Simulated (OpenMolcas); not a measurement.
# A workflow on SiHF3 (SMILES F[SiH](F)F), part 2 of 3

OpenMolcas 26.06. Earlier steps stand in the parts before.

### Step 5. The energy along one coordinate at SC-NEVPT2(2,2)/ANO-R1 (sfX2C, pt2 variant SC-NEVPT2) (run 4)

File step4.inp:

```
>>> EXPORT MOLCAS_PRINT=2
>>> COPY $CurrDir/step2.RasOrb $Project.RasOrb
>>> ForEach K in (1, 2, 3, 4, 5, 6, 7, 8, 9)

&GATEWAY
 COORD=$CurrDir/point$K.xyz
 BASIS=ANO-R1
 GROUP=NoSym

&SEWARD

&RASSCF
 FILEORB=$Project.RasOrb
 SPIN=1
 NACTEL=2 0 0
 INACTIVE=20
 RAS2=2
 ORBLISTING=Nothing

&CASPT2
 SC-NEVPT2
 FROZEN=8
>>> EndDo
```

Command:

```bash
$ export MOLCAS_MEM=1860
$ pymolcas step4.inp > step4.log
```

Log:

```text
--- Start Module: gateway ---

                                              &GATEWAY

                       available to each process: 1.9 GB of memory, 1 thread

++    Symmetry information:
      ---------------------

                    Character Table for C1

                             E
                    a        1  x, y, xy, Rz, z, xz, Ry, yz, Rx, I
--

++    Basis set information:
      ----------------------

      Basis set label: F.ANO-R...3S2P1D.

      Electronic valence basis set:
      ------------------
      Associated Effective Charge   9.000000 au
      Associated Actual Charge      9.000000 au
      Nuclear Model: Finite nucleus - Gaussian distribution
        Gaussian exponent, Xi/bohr**(-2):  5.35469E+08

      Shell  nPrim  nBasis  Cartesian Spherical Contaminant
         s      13       3        X
         p       8       2        X
         d       4       1                 X

      Basis set label: SI.ANO-R...4S3P1D.

      Electronic valence basis set:
      ------------------
      Associated Effective Charge  14.000000 au
      Associated Actual Charge     14.000000 au
      Nuclear Model: Finite nucleus - Gaussian distribution
        Gaussian exponent, Xi/bohr**(-2):  4.34677E+08

      Shell  nPrim  nBasis  Cartesian Spherical Contaminant
         s      16       4        X
         p      11       3        X
         d       7       1                 X

      Basis set label: F.ANO-R...3S2P1D.

      Electronic valence basis set:
      ------------------
      Associated Effective Charge   9.000000 au
      Associated Actual Charge      9.000000 au
      Nuclear Model: Finite nucleus - Gaussian distribution
        Gaussian exponent, Xi/bohr**(-2):  5.35469E+08

      Shell  nPrim  nBasis  Cartesian Spherical Contaminant
         s      13       3        X
         p       8       2        X
         d       4       1                 X

      Basis set label: H.ANO-R...2S1P.

      Electronic valence basis set:
      ------------------
      Associated Effective Charge   1.000000 au
      Associated Actual Charge      1.000000 au
      Nuclear Model: Finite nucleus - Gaussian distribution
        Gaussian exponent, Xi/bohr**(-2):  2.12482E+09

      Shell  nPrim  nBasis  Cartesian Spherical Contaminant
         s       7       2        X
         p       4       1        X
--

++    Molecular structure info:
      -------------------------

                    ************************************************
                    **** Cartesian Coordinates / bohr, angstrom ****
                    ************************************************

     Center  Label                x              y              z                     x              y              z
        1      F1              -0.568864      -0.143850       2.806170             -0.301030      -0.076122       1.484961
        2      SI2              0.352944       0.014698      -0.015380              0.186770       0.007778      -0.008139
        3      F3              -0.852323       2.432981      -1.253907             -0.451030       1.287478      -0.663539
        4      F4              -0.661083      -2.375805      -1.461777             -0.349830      -1.257222      -0.773539
        5      H5               2.833455       0.117919      -0.123021              1.499400       0.062400      -0.065100

                    ***************************************
                    *    InterNuclear Distances / bohr    *
                    ***************************************

               1 F1            2 SI2           3 F3            4 F4            5 H5
    1 F1       0.000000
    2 SI2      2.972543        0.000000
    3 F3       4.817118        2.972324        0.000000
    4 F4       4.817208        2.972343        4.817074        0.000000
    5 H5       4.497161        2.484990        4.497041        4.496968        0.000000

                    *******************************************
                    *    InterNuclear Distances / angstrom    *
                    *******************************************

               1 F1            2 SI2           3 F3            4 F4            5 H5
    1 F1       0.000000
    2 SI2      1.573002        0.000000
    3 F3       2.549109        1.572886        0.000000
    4 F4       2.549157        1.572896        2.549086        0.000000
    5 H5       2.379795        1.315000        2.379732        2.379693        0.000000

                    **************************************
                    *    Valence Bond Angles / degree    *
                    **************************************
                          Atom centers                 Phi
                      1 F1       2 SI2      3 F3       108.25
                      1 F1       2 SI2      4 F4       108.25
                      1 F1       2 SI2      5 H5       110.66
                      3 F3       2 SI2      4 F4       108.25
                      3 F3       2 SI2      5 H5       110.67
                      4 F4       2 SI2      5 H5       110.66
--

            Nuclear Potential Energy            189.25251772 au

--- Stop Module: gateway /rc=_RC_ALL_IS_WELL_ ---

--- Start Module: seward ---

                                              &SEWARD

                       available to each process: 1.9 GB of memory, 1 thread

[... 114 lines left out ...]
                                         RASSCF iterations: Energy and convergence statistics
[... 22 lines left out ...]
      conf/sym  11     Coeff  Weight
[... 24 lines left out ...]
      Final state energy(ies):
[... 91 lines left out ...]
      Spin density orbitals for root   1 are written to the SPDORB.1 file
[... 93 lines left out ...]
      Reference energy:        -589.0102323471
[... 16 lines left out ...]
      Total energy:            -589.6567185389
[... 281 lines left out ...]
      Convergence after 10 iterations
[... 16 lines left out ...]
      Natural orbitals and occupation numbers for root  1
[... 23 lines left out ...]
::    RASSCF root number  1 Total energy:   -589.02054576
[... 100 lines left out ...]
 ###    WARNING: User changed nr of frozen orbitals.                         ###
[... 84 lines left out ...]
      Total energy:            -589.6672685396
[... 15 lines left out ...]
      Reference weight:           0.87636
[... 284 lines left out ...]
      Note: transformation to natural orbitals
[... 12 lines left out ...]
      *                                                    Final results                                                     *
[... 20 lines left out ...]
      Von Neumann Entropy (Root   1) =  0.09832
[... 144 lines left out ...]
      Imaginary shift                            0.00
[... 40 lines left out ...]
      Reference weight:           0.87581
[... 27 lines left out ...]
::    SC-NEVPT2 Root  1     Total energy:   -589.66130171
[... 273 lines left out ...]
      printout of CI-coefficients larger than  0.05 for root  1
[... 12 lines left out ...]
++    Final optimization conditions:
[... 46 lines left out ...]
      Dipole Moment (debye):
[... 133 lines left out ...]
 Compute H0 matrices for state    1
[... 29 lines left out ...]
  FINAL SC-NEVPT2 RESULT:
[... 204 lines left out ...]
      Nuclear repulsion energy =  185.79194131
[... 90 lines left out ...]
      energy=    -588.953295
[... 15 lines left out ...]
      RASSCF energy for state  1                   -588.95329453
[... 97 lines left out ...]
      Natural orbitals for root   1 are written to the RASORB.1 file
[... 92 lines left out ...]
  FINAL PC-NEVPT2 RESULT:
[... 15 lines left out ...]
      Reference energy:        -588.9532945335
[... 271 lines left out ...]
                                         RASSCF iterations: Energy and convergence statistics
[... 22 lines left out ...]
      conf/sym  11     Coeff  Weight
[... 24 lines left out ...]
      Final state energy(ies):
[... 88 lines left out ...]
      Spin density orbitals for root   1 are written to the SPDORB.1 file
[... 93 lines left out ...]
      Reference energy:        -588.9138712540
[... 16 lines left out ...]
      Total energy:            -589.5603419103
[... 280 lines left out ...]
      Convergence after  7 iterations
[... 16 lines left out ...]
      Natural orbitals and occupation numbers for root  1
[... 23 lines left out ...]
::    RASSCF root number  1 Total energy:   -588.88541445
[... 97 lines left out ...]
 ###    WARNING: User changed nr of frozen orbitals.                         ###
[... 84 lines left out ...]
      Total energy:            -589.5305214513
[... 15 lines left out ...]
      Reference weight:           0.87440
[... 284 lines left out ...]
      Note: transformation to natural orbitals
[... 12 lines left out ...]
      *                                                    Final results                                                     *
[... 20 lines left out ...]
      Von Neumann Entropy (Root   1) =  0.92837
[... 142 lines left out ...]
      Imaginary shift                            0.00
[... 40 lines left out ...]
      Reference weight:           0.87476
[... 27 lines left out ...]
::    SC-NEVPT2 Root  1     Total energy:   -589.51508953
[... 274 lines left out ...]
      printout of CI-coefficients larger than  0.05 for root  1
[... 12 lines left out ...]
++    Final optimization conditions:
[... 46 lines left out ...]
      Dipole Moment (debye):
[... 11 lines left out ...]
      LoProp population analysis for root number:  1
      -----------------------------------------------

++    LoProp analysis:
      ----------------

++    Static properties:
      ------------------

      LoProp Charges per center

                   F1       SI2      F3       F4       H5
      Nuclear      9.0000  14.0000   9.0000   9.0000   1.0000
      Electronic  -9.4525 -12.6377  -9.4525  -9.4525  -1.0049

      Total       -0.4525   1.3623  -0.4525  -0.4525  -0.0049
--

      Natural Bond Order analysis for root number:  1

++    Natural Bond Order analysis
      ---------------------------
      Based on LoProp computed density
      -------------------------------------------------------------------------------------
      Atom A       Atom B       Bond Order
      -------------------------------------------------------------------------------------
      NBO located      1.000 non-bonded electrons on atom F1
      NBO located      1.018 non-bonded electrons on atom F1
      NBO located      1.003 non-bonded electrons on atom F1
      NBO located      0.993 non-bonded electrons on atom SI2
      NBO located      1.000 non-bonded electrons on atom SI2
      NBO located      0.999 non-bonded electrons on atom SI2
      NBO located      0.997 non-bonded electrons on atom SI2
      NBO located      0.997 non-bonded electrons on atom SI2
      NBO located      1.000 non-bonded electrons on atom F3
      NBO located      1.000 non-bonded electrons on atom F4
      NBO located      1.017 non-bonded electrons on atom F4
      The remaining   11.078 electrons are to be considered as diffuse
--

--

      Average orbitals are written to the RASORB file
      Natural orbitals for root   1 are written to the RASORB.1 file
      Spin density orbitals for root   1 are written to the SPDORB.1 file

--- Stop Module: rasscf /rc=_RC_ALL_IS_WELL_ ---
--- Module rasscf spent 1 second ---

--- Start Module: caspt2 ---

                                              &CASPT2

                       available to each process: 1.9 GB of memory, 1 thread

 ###############################################################################
 ###    WARNING: User changed nr of frozen orbitals.                         ###
 ###############################################################################

++    Wave function specifications:
      -----------------------------

      Number of closed shell electrons          24
      Number of electrons in active shells       2
      Max number of holes in RAS1 space          0
      Max number of electrons in RAS3 space      0
      Number of inactive orbitals               12
      Number of active orbitals                  2
      Number of secondary orbitals              43
      Spin quantum number                      0.0
      State symmetry                             1
      Number of CSFs                             3
      Number of CASSCF root(s) available         1
      NEVPT2 state passed to geometry opt.       1
      A file JOBMIX will be created
      This is a CASSCF or RASSCF reference function
--

++    Orbital specifications:
      -----------------------

      Symmetry species                           1
                                                 a
      Frozen orbitals                            8
      Inactive orbitals                         12
      Active orbitals                            2
      Secondary orbitals                        43
      Deleted orbitals                           0
      Number of basis functions                 65
--

++    NEVPT2 specifications:
      ----------------------

      Type of calculation                        SS-NEVPT2
      Internal contraction for energies          partially and strongly contracted
                                                 (PC-NEVPT2 and SC-NEVPT2)
      Denominator threshold for SC-NEVPT2        1.00E-09
      Fock operator                              state-specific
      0th-order Hamiltonian                      DYALL
      IPEA shift                                 0.00
      Real shift                                 0.00
      Imaginary shift                            0.00
      The input orbitals will be transformed to quasi-canonical
--

--------------------------------------------------------------------------------
 Estimated memory requirements:
  POLY3 :                   250070
  RHS:                      330286
  SIGMA :                   397576
  PRPCTL:                        0
 Available workspace:    232488312

++ NEVPT2 computation for group   1

********************************************************************************
 Multi-State initialization phase begins for group   1
--------------------------------------------------------------------------------
********************************************************************************
 Compute H0 matrices for state    1
--------------------------------------------------------------------------------
--------------------------------------------------------------------------------
 H0 matrices have been computed.

********************************************************************************
  NEVPT2 EQUATION SOLUTION
--------------------------------------------------------------------------------

  Total nr of NEVPT2 parameters:
   Before reduction:      198755
   After  reduction:      193344

 Variance of |WF0>:       3.4421540638
-----------------------------------------------------------------------------------------------------------------------------

  FINAL PC-NEVPT2 RESULT:

      Reference energy:        -588.8673757165
      E2 (Non-variational):      -0.6432721148
      E2 (Variational):          -0.6432721148
      Total energy:            -589.5106478313
      Residual norm:              0.0000000000
      Reference weight:           0.87495

      Contributions to the PC-NEVPT2 correlation energy
      Active & Virtual Only:         -0.0000330233
      One Inactive Excited:          -0.0179269500
      Two Inactive Excited:          -0.6253121414

  FINAL SC-NEVPT2 RESULT:

      Reference energy:        -588.8673757165
      E2 (Non-variational):      -0.6432698708
      E2 (Variational):          -0.6432698708
      Total energy:            -589.5106455873
      Residual norm:              0.0000000000
      Reference weight:           0.87496

      Contributions to the SC-NEVPT2 correlation energy
      Active & Virtual only:         -0.0000330275
      One Inactive Excited:          -0.0179248943
      Two Inactive Excited:          -0.6253119490

   (Skip denominator check etc. with SC-NEVPT2 wavefunction)

   (Skipping property calculation,
    use PROP keyword to activate)
--

  Total SC-NEVPT2 energies:
::    SC-NEVPT2 Root  1     Total energy:   -589.51064559

  A NEW JOBIPH FILE NAMED 'JOBMIX' IS PREPARED.
********************************************************************************
--- Stop Module: caspt2 /rc=_RC_ALL_IS_WELL_ ---

>>> END FOREACH

.##################.
.# Happy landing! #.
.##################.

    Timing: Wall=96.48 User=85.38 System=10.13
```

Wall time 97 s (1 thread of Intel Xeon Platinum 8259CL at 2.50GHz (Skylake/Cascade Lake), shared host); peak memory 0.42 GiB.

The scan, from its lowest point:

```
H5–Si2 (Å)  energy (kJ/mol)
     1.315             27.7
     1.461              0.0
     1.607             15.6
     1.827             76.7
     2.119            175.3
     2.484            280.7
     2.923            359.0
     3.507            399.5
     4.384            411.2
```

(Part 2 of 3 ends here.)
